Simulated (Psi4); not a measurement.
# wB97X-D/def2-SVP (density fitting, sweep point 9) run of CH6FNSi (SMILES NC(F)[SiH3])

We compute the energy of CH6FNSi. The job is set up through a Python script.

The calculation is run with Psi4 1.11.

4 further runs of the same task are left out: 4 set aside as unsound or not needed.

### Step 1. Starting point

CH6FNSi: 10 atoms, total charge 0, spin state singlet. As SMILES, `NC(F)[SiH3]`. Geometry: relaxed at PBE0-D4/def2-TZVP. This is one conformer, not always the lowest.

Bond lengths: N1–C2 1.404 Å, C2–F3 1.424 Å, C2–Si4 1.905 Å, N1–H5 1.010 Å, N1–H6 1.011 Å, C2–H7 1.095 Å, Si4–H8 1.488 Å, Si4–H9 1.485 Å, Si4–H10 1.484 Å. Some angles: N1–C2–F3 112.9°, N1–C2–Si4 111.4°, F3–C2–Si4 107.5°, N1–C2–H7 109.0°, F3–C2–H7 104.9°, Si4–C2–H7 111.0°, C2–N1–H5 113.5°, C2–N1–H6 113.8°, C2–Si4–H8 108.0°, C2–Si4–H9 109.4°.

### Step 2. A single-point energy at wB97X-D/def2-SVP (density fitting, sweep point 9)

Input file ch6fnsi.py:

```python
import psi4

psi4.set_memory('1600 MB')
psi4.set_num_threads(1)
psi4.core.set_output_file('output.dat', False)

molecule = psi4.geometry("""
0 1
N     -0.709300     1.106200    -0.683700
C      0.455500     0.478500    -0.215300
F      1.309800     0.039200    -1.266300
Si     0.043500    -1.040200     0.858700
H     -1.314600     0.492200    -1.210300
H     -0.533600     1.953500    -1.206700
H      1.050900     1.206200     0.345400
H     -0.942300    -1.872100     0.117600
H     -0.551100    -0.588800     2.142400
H      1.274200    -1.825900     1.121100
units angstrom
symmetry c1
""")

psi4.set_options({
    'basis': 'def2-SVP',
    'reference': 'rks',
    'scf_type': 'df',
    'basis_guess': True,
})

e_tot = psi4.energy("wb97x-d")
print(f'total energy {e_tot:.8f} hartree = {e_tot * 27.211386:.5f} eV')
```

Started as:

```console
$ python ch6fnsi.py
```

output.dat:

```text
[...]
  Running in c1 symmetry.
[...]
  Nuclear repulsion =  174.175127262090541
[...]
  Multiplicity = 1
[...]
  Nalpha       = 21
  Nbeta        = 21
[...]
    Number of basis functions: 72
[...]
   @DF-RKS iter   1:  -485.34485017166753   -4.63339e-01   7.37459e-03 DIIS/ADIIS
[...]
   @DF-RKS iter   6:  -485.48922389756399   -4.57572e-09   4.41944e-07 DIIS
[...]
    Orbital Energies [Eh]
    ---------------------
    Doubly Occupied:
       1A    -66.258719     2A    -24.775737     3A    -14.447465
       4A    -10.382827     5A     -5.395966     6A     -3.743418
       7A     -3.743254     8A     -3.743177     9A     -1.248996
      10A     -0.994920    11A     -0.753099    12A     -0.648404
      13A     -0.602044    14A     -0.584463    15A     -0.548216
      16A     -0.506590    17A     -0.445752    18A     -0.432269
      19A     -0.429324    20A     -0.381030    21A     -0.356271
[...]
  @DF-RKS Final Energy:  -485.48922389756399
   => Energetics <=
    Nuclear Repulsion Energy =            174.1751272620905411
    One-Electron Energy =               -1016.2908470864430228
    Two-Electron Energy =                 389.1364485497768442
    DFT Exchange-Correlation Energy =     -32.5064431105704230
    Empirical Dispersion Energy =          -0.0035095124178967
    VV10 Nonlocal Energy =                  0.0000000000000000
    Total Energy =                       -485.4892238975639884
[...]
 Multipole Moments:
 ------------------------------------------------------------------------------------
     Multipole            Electronic (a.u.)      Nuclear  (a.u.)        Total (a.u.)
 ------------------------------------------------------------------------------------
 L = 1.  Multiply by 2.5417464519 to convert [e a0] to [Debye]
 Dipole X            :          3.0346544           -3.4114156           -0.3767611
 Dipole Y            :          0.5380832           -0.1962421            0.3418412
 Dipole Z            :         -3.0751081            3.0895284            0.0144203
 Magnitude           :                                                    0.5089325
[...]
```

The script printed:

```text
total energy -485.48922390 hartree = -13210.83467 eV
```

Wall time 11 s (1 thread of Intel Xeon Platinum 8488C (Sapphire Rapids), shared host); peak memory 0.79 GiB.

### Step 3. Outcome

Level: wB97X-D/def2-SVP (density fitting, sweep point 9).

| quantity | value |
| --- | --- |
| total energy | -485.48922 Eh |
| dipole moment | 1.29 D |
| HOMO energy | -9.69 eV |
| LUMO energy | 2.88 eV |
| HOMO–LUMO gap | 12.58 eV |
| dispersion energy | -9.21 kJ/mol |
